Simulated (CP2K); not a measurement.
# PBE/DZVP-MOLOPT-SR-GTH (core potential) run of GeSiH4O (SMILES [SiH3][O][GeH]), part 2 of 2

CP2K 2026.2.

## Step 3: The triplet, same level

The input, mol.inp:

```
&GLOBAL
 PROJECT_NAME mol
 RUN_TYPE ENERGY
 PRINT_LEVEL MEDIUM
&END GLOBAL
&FORCE_EVAL
 METHOD Quickstep
 &DFT
  BASIS_SET_FILE_NAME BASIS_MOLOPT
  POTENTIAL_FILE_NAME GTH_POTENTIALS
  CHARGE 0
  MULTIPLICITY 3
  UKS T
  &QS
   METHOD GPW
   EPS_DEFAULT 1.0E-10
  &END QS
  ! real-space grids
  &MGRID
   CUTOFF 400
   REL_CUTOFF 50
   NGRIDS 4
  &END MGRID
  &POISSON
   PERIODIC NONE
   POISSON_SOLVER MULTIPOLE
  &END POISSON
  ! self-consistent field
  &SCF
   SCF_GUESS ATOMIC
   EPS_SCF 1.0E-05
   MAX_SCF 40
   &OT ON
    MINIMIZER DIIS
    PRECONDITIONER FULL_ALL
   &END OT
   &OUTER_SCF
    EPS_SCF 1.0E-05
    MAX_SCF 2
   &END OUTER_SCF
  &END SCF
  ! exchange and correlation
  &XC
   &XC_FUNCTIONAL PBE
   &END XC_FUNCTIONAL
  &END XC
  &PRINT
   &MOMENTS
    PERIODIC F
    REFERENCE COM
    MAX_MOMENT 1
   &END MOMENTS
   &MO_CUBES
    NLUMO 2
    NHOMO -1
    WRITE_CUBE F
   &END MO_CUBES
   &HIRSHFELD OFF
   &END HIRSHFELD
  &END PRINT
 &END DFT
 &SUBSYS
  &CELL
   ABC [angstrom] 11.1 10.7 9.6
   PERIODIC NONE
  &END CELL
  &COORD
   SCALED T
   Si   0.40262613   0.55405140   0.47358333
   O    0.51750901   0.48020093   0.54339583
   Ge   0.58308559   0.32908879   0.51844792
   H    0.34249099   0.47475234   0.36657292
   H    0.44594144   0.67091121   0.40681250
   H    0.31426577   0.58556542   0.58430208
   H    0.68573423   0.35162150   0.63342708
  &END COORD
  &KIND Si
   BASIS_SET DZVP-MOLOPT-SR-GTH-q4
   POTENTIAL GTH-PBE-q4
  &END KIND
  &KIND O
   BASIS_SET DZVP-MOLOPT-SR-GTH-q6
   POTENTIAL GTH-PBE-q6
  &END KIND
  &KIND Ge
   BASIS_SET DZVP-MOLOPT-SR-GTH-q4
   POTENTIAL GTH-PBE-q4
  &END KIND
  &KIND H
   BASIS_SET DZVP-MOLOPT-SR-GTH-q1
   POTENTIAL GTH-PBE-q1
  &END KIND
 &END SUBSYS
&END FORCE_EVAL
```

Started as:

```sh
OMP_NUM_THREADS=1 cp2k.psmp mol.inp > mol.out
```

The log of the run:

```text
CP2K| version string:                                       CP2K version 2026.2
 CP2K| Input file name                                                   mol.inp

 GLOBAL| Basis set file name                                        BASIS_MOLOPT
 GLOBAL| Potential file name                                      GTH_POTENTIALS
 GLOBAL| Coordinate file name                                      __STD_INPUT__
 GLOBAL| Method name                                                        CP2K
 GLOBAL| Project name                                                        mol
 GLOBAL| Run type                                                         ENERGY
 GLOBAL| FFT library                                                       FFTW3
 GLOBAL| Diagonalization library                                       ScaLAPACK
 GLOBAL| Global print level                                               MEDIUM
 GLOBAL| Total number of message passing processes                             1
 GLOBAL| Number of threads for this process                                    1
 GLOBAL| CPU model name            Intel(R) Xeon(R) Platinum 8375C CPU @ 2.90GHz

 CELL| Volume [angstrom^3]:                                          1140.192000
 CELL| Vector a [angstrom]:      11.100     0.000     0.000   |a| =    11.100000
 CELL| Vector b [angstrom]:       0.000    10.700     0.000   |b| =    10.700000
 CELL| Vector c [angstrom]:       0.000     0.000     9.600   |c| =     9.600000
 CELL| Angle (b,c), alpha [degree]:                                    90.000000
 CELL| Angle (a,c), beta  [degree]:                                    90.000000
 CELL| Angle (a,b), gamma [degree]:                                    90.000000
 CELL| Numerically orthorhombic:                                             YES
 CELL| Periodicity                                                          NONE

 GENERATE|  Preliminary Number of Bonds generated:                             0
 GENERATE|  Achieved consistency in connectivity generation.

 PW_GRID| Information for grid number                                          1
 PW_GRID| Cutoff [a.u.]                                                     25.8
 PW_GRID| spherical cutoff:                                                   NO
 PW_GRID|   Bounds   1              0      49                Points:          50
 PW_GRID|   Bounds   2              0      49                Points:          50
 PW_GRID|   Bounds   3              0      49                Points:          50
 PW_GRID| Volume element (a.u.^3)  0.6156E-01     Volume (a.u.^3)      7694.3971
 PW_GRID| Grid span                                                    HALFSPACE

 DFT| Spin unrestricted (spin-polarized) Kohn-Sham calculation               UKS
 DFT| Multiplicity                                                             3
 DFT| Number of spin states                                                    2
 DFT| Charge                                                                   0
 DFT| Self-interaction correction (SIC)                                       NO
 DFT| Cutoffs: density                                              1.000000E-10
 DFT|          gradient                                             1.000000E-10
 DFT|          tau                                                  1.000000E-10
 DFT|          cutoff_smoothing_range                               0.000000E+00
 DFT| XC density smoothing                                                  NONE
 DFT| XC derivatives                                                          PW

 FUNCTIONAL| PBE:

 QS| Method:                                                                 GPW
 QS| Density plane wave grid type                        NON-SPHERICAL FULLSPACE
 QS| Number of grid levels:                                                    4
 QS| Density cutoff [a.u.]:                                                200.0
 QS| Multi grid cutoff [a.u.]: 1) grid level                               200.0
 QS|                           2) grid level                                66.7
 QS|                           3) grid level                                22.2
 QS|                           4) grid level                                 7.4
 QS| Grid level progression factor:                                          3.0
 QS| Relative density cutoff [a.u.]:                                        25.0
 QS| Interaction thresholds: eps_pgf_orb:                                1.0E-05
 QS|                         eps_filter_matrix:                          0.0E+00
 QS|                         eps_core_charge:                            1.0E-12
 QS|                         eps_rho_gspace:                             1.0E-10
 QS|                         eps_rho_rspace:                             1.0E-10
 QS|                         eps_gvg_rspace:                             1.0E-05
 QS|                         eps_ppl:                                    1.0E-02
 QS|                         eps_ppnl:                                   1.0E-07

 ATOMIC KIND INFORMATION

  1. Atomic kind: Si                                    Number of atoms:       1

     Orbital Basis Set                                     DZVP-MOLOPT-SR-GTH-q4

       Number of orbital shell sets:                                           1
       Number of orbital shells:                                               5
       Number of primitive Cartesian functions:                                4
[... 184 lines left out ...]
                                        Band Energy ::           -0.941881516273
[... 3 lines left out ...]
                                        Core Energy ::           -5.690149137281
[... 2 lines left out ...]
                       Total Pseudopotential Energy ::           -7.143143335066
[... 23 lines left out ...]
                  Iteration          Convergence                     Energy [au]
[... 11 lines left out ...]
                                     Kinetic Energy ::           11.754765134683
[... 3 lines left out ...]
                                          XC Energy ::           -3.157392363346
[... 2 lines left out ...]
                       Local Pseudopotential Energy ::          -39.220419683052
[... 32 lines left out ...]
 Energy components [Hartree]           Total Energy ::           -3.688875020054
[... 2 lines left out ...]
                                   Potential Energy ::           -5.134885141658
[... 3 lines left out ...]
                                     Coulomb Energy ::            2.996539296082
[... 2 lines left out ...]
                    Nonlocal Pseudopotential Energy ::            0.436591392686
[... 27 lines left out ...]
                                        Band Energy ::           -0.076317618391
[... 3 lines left out ...]
                                        Core Energy ::           -0.456090715790
[... 2 lines left out ...]
                       Total Pseudopotential Energy ::           -1.238482237174
[... 48 lines left out ...]
  Step     Update method      Time    Convergence         Total energy    Change
[... 5 lines left out ...]
  Decoupling Energy:                                               0.0005929228
[... 5 lines left out ...]
  Decoupling Energy:                                               0.0000422599
[... 5 lines left out ...]
  Decoupling Energy:                                               0.0000981170
[... 5 lines left out ...]
  Decoupling Energy:                                               0.0001528870
[... 5 lines left out ...]
  Decoupling Energy:                                               0.0001815969
[... 5 lines left out ...]
  Decoupling Energy:                                               0.0002952110
[... 5 lines left out ...]
  Decoupling Energy:                                               0.0003019005
[... 5 lines left out ...]
  Decoupling Energy:                                               0.0003067861
[... 5 lines left out ...]
  Decoupling Energy:                                               0.0003105246
[... 5 lines left out ...]
  Decoupling Energy:                                               0.0003121056
[... 5 lines left out ...]
  Decoupling Energy:                                               0.0003130341
[... 5 lines left out ...]
  Decoupling Energy:                                               0.0003130306
[... 5 lines left out ...]
  Decoupling Energy:                                               0.0003127863
[... 14 lines left out ...]
  Hartree energy:                                              28.82423603599150
[... 4 lines left out ...]
  outer SCF iter =    1 RMS gradient =   0.12E-04 energy =        -26.1298198753
[... 12 lines left out ...]
  Step     Update method      Time    Convergence         Total energy    Change
  ------------------------------------------------------------------------------
  Decoupling Energy:                                               0.0003127536
     1 OT DIIS     0.15E+00    8.0     0.00003306       -26.1298199312 -5.59E-08
  Decoupling Energy:                                               0.0003128280
     2 OT DIIS     0.15E+00    3.9     0.00002315       -26.1298200777 -1.47E-07
  Decoupling Energy:                                               0.0003128363
     3 OT DIIS     0.15E+00    3.9     0.00000774       -26.1298202162 -1.39E-07

  *** SCF run converged in     3 steps ***

  Electronic density on regular grids:        -17.9999999992        0.0000000008
  Core density on regular grids:               17.9999999975       -0.0000000025
  Total charge density on r-space grids:       -0.0000000017
  Total charge density g-space grids:          -0.0000000017

  Overlap energy of the core charge distribution:               0.00000029885849
  Self energy of the core charge distribution:                -65.78445954332497
  Core Hamiltonian energy:                                     18.08386971544305
  Hartree energy:                                              28.82431574649350
  Exchange-correlation energy:                                 -7.25354643366436

  Total energy:                                               -26.12982021619430

  outer SCF iter =    2 RMS gradient =   0.77E-05 energy =        -26.1298202162
  outer SCF loop converged in   2 iterations or   43 steps

  Integrated spin density:                                          2.0000000000
  Integrated absolute spin density:                                 2.0207490446
  Ideal and single determinant S**2 :                    2.000000       2.003405

 !-----------------------------------------------------------------------------!
                     Mulliken Population Analysis

 #  Atom  Element  Kind  Atomic population (alpha,beta) Net charge  Spin moment
       1     Si       1         1.969023     1.976485     0.054492    -0.007461
       2     O        2         3.367086     3.183394    -0.550480     0.183693
       3     Ge       3         2.667283     1.108456     0.224261     1.558827
       4     H        4         0.477882     0.473121     0.048996     0.004761
       5     H        4         0.472691     0.471894     0.055416     0.000797
       6     H        4         0.472922     0.472102     0.054976     0.000821
       7     H        4         0.573112     0.314549     0.112339     0.258563
 # Total charge and spin       10.000000     8.000000    -0.000000     2.000000

 !-----------------------------------------------------------------------------!

 ELECTRIC/MAGNETIC MOMENTS
  Reference Point [Bohr]             11.07291730      8.24634207      9.26350410
  Charges
    Electronic=    -18.00000000    Core=    18.00000000    Total=    -0.00000000
  Dipoles are based on the traditional operator.
  Dipole moment [Debye]
    X=  0.2054248E+00 Y= -0.9425151E+00 Z= -0.3441178E+00  Total=      1.0241831

  Eigenvalues of the occupied subspace spin            1
 ---------------------------------------------
      -0.89954499     -0.52666653     -0.45188682     -0.36522681
      -0.34904711     -0.34136197     -0.29176892     -0.27357993
      -0.24763583     -0.13309635
 Fermi Energy [eV] :   -3.621736

  Eigenvalues of the occupied subspace spin            2
 ---------------------------------------------
      -0.88742007     -0.51185500     -0.43438372     -0.34617930
      -0.33443504     -0.33172460     -0.27982808     -0.26538223
 Fermi Energy [eV] :   -7.221418

  Using OT eigensolver for additional unoccupied orbitals spin            1
  Lowest Eigenvalues of the unoccupied subspace spin            1
 -----------------------------------------------------
 OT| Eigensolver reached convergence in 137 iterations
      -0.03724300      0.02957898

  Using OT eigensolver for additional unoccupied orbitals spin            2
  Lowest Eigenvalues of the unoccupied subspace spin            2
 -----------------------------------------------------
 OT| Eigensolver reached convergence in 139 iterations
      -0.18300647     -0.05900064

 HOMO - LUMO gap [eV] :    2.608302
 HOMO - LUMO gap [eV] :    2.241558

 ENERGY| Total FORCE_EVAL ( QS ) energy [hartree]            -26.129820216194297

 MEMORY| Estimated peak process memory [MiB]                                1158

 -------------------------------------------------------------------------------
 ----                             MULTIGRID INFO                            ----
 -------------------------------------------------------------------------------
 count for grid        1:          12620          cutoff [a.u.]          200.00
 count for grid        2:           6985          cutoff [a.u.]           66.67
 count for grid        3:           5515          cutoff [a.u.]           22.22
 count for grid        4:           1327          cutoff [a.u.]            7.41
 total gridlevel count  :          26447

 -------------------------------------------------------------------------------
 -                                                                             -
 -                                T I M I N G                                  -
 -                                                                             -
 -------------------------------------------------------------------------------
 SUBROUTINE                       CALLS  ASD         SELF TIME        TOTAL TIME
                                MAXIMUM       AVERAGE  MAXIMUM  AVERAGE  MAXIMUM
 CP2K                                 1  1.0    0.260    0.260  206.611  206.611
 qs_energies                          1  2.0    0.000    0.000  205.517  205.517
 scf_env_do_scf                       1  3.0    0.000    0.000  202.821  202.821
 scf_env_do_scf_inner_loop           43  4.0    0.005    0.005  194.557  194.557
 qs_ks_update_qs_env                 45  5.0    0.001    0.001  169.646  169.646
 rebuild_ks_matrix                   43  6.0    0.000    0.000  169.641  169.641
 qs_ks_build_kohn_sham_matrix        43  7.0    0.009    0.009  169.641  169.641
 qs_vxc_create                       43  8.0    0.002    0.002  137.475  137.475
 xc_vxc_pw_create                    43  9.0    2.926    2.926  137.473  137.473
 fft_wrap_pw1pw2                   1430 10.4    0.038    0.038  132.902  132.902
 fft_wrap_pw1pw2_200                908 11.9   15.459   15.459  129.195  129.195
 xc_pw_derive                       516 11.0    0.009    0.009   85.082   85.082
 xc_rho_set_and_dset_create          43 10.0    2.484    2.484   71.915   71.915
 fft3d_s                           1431 12.4   60.519   60.519   60.552   60.552
 xc_pw_divergence                    86 10.0    0.005    0.005   60.317   60.317
 -------------------------------------------------------------------------------

 -------------------------------------------------------------------------------
```

It took 3.5 min on 1 thread of Intel Xeon Platinum 8375C at 2.90GHz (Ice Lake), shared host; peak memory 1.2 GiB.

## Step 4: Results

This closing draws on all 2 parts.

Level: PBE/DZVP-MOLOPT-SR-GTH (core potential).

```
                                        quantity         value
                           singlet: total energy  -26.20094 Eh
                          singlet: dipole moment        0.92 D
                            singlet: HOMO energy      -5.49 eV
                            singlet: LUMO energy      -3.02 eV
                          singlet: HOMO–LUMO gap       2.47 eV
                           triplet: total energy  -26.12982 Eh
                          triplet: dipole moment        1.02 D
     triplet: HOMO energy (highest over α and β)      -3.62 eV
                                   triplet: ⟨S²⟩         2.003
vertical energy of the triplet above the singlet      1.935 eV
```

**Reading.** At this shape the triplet lies 1.94 eV (187 kJ/mol) above the singlet.
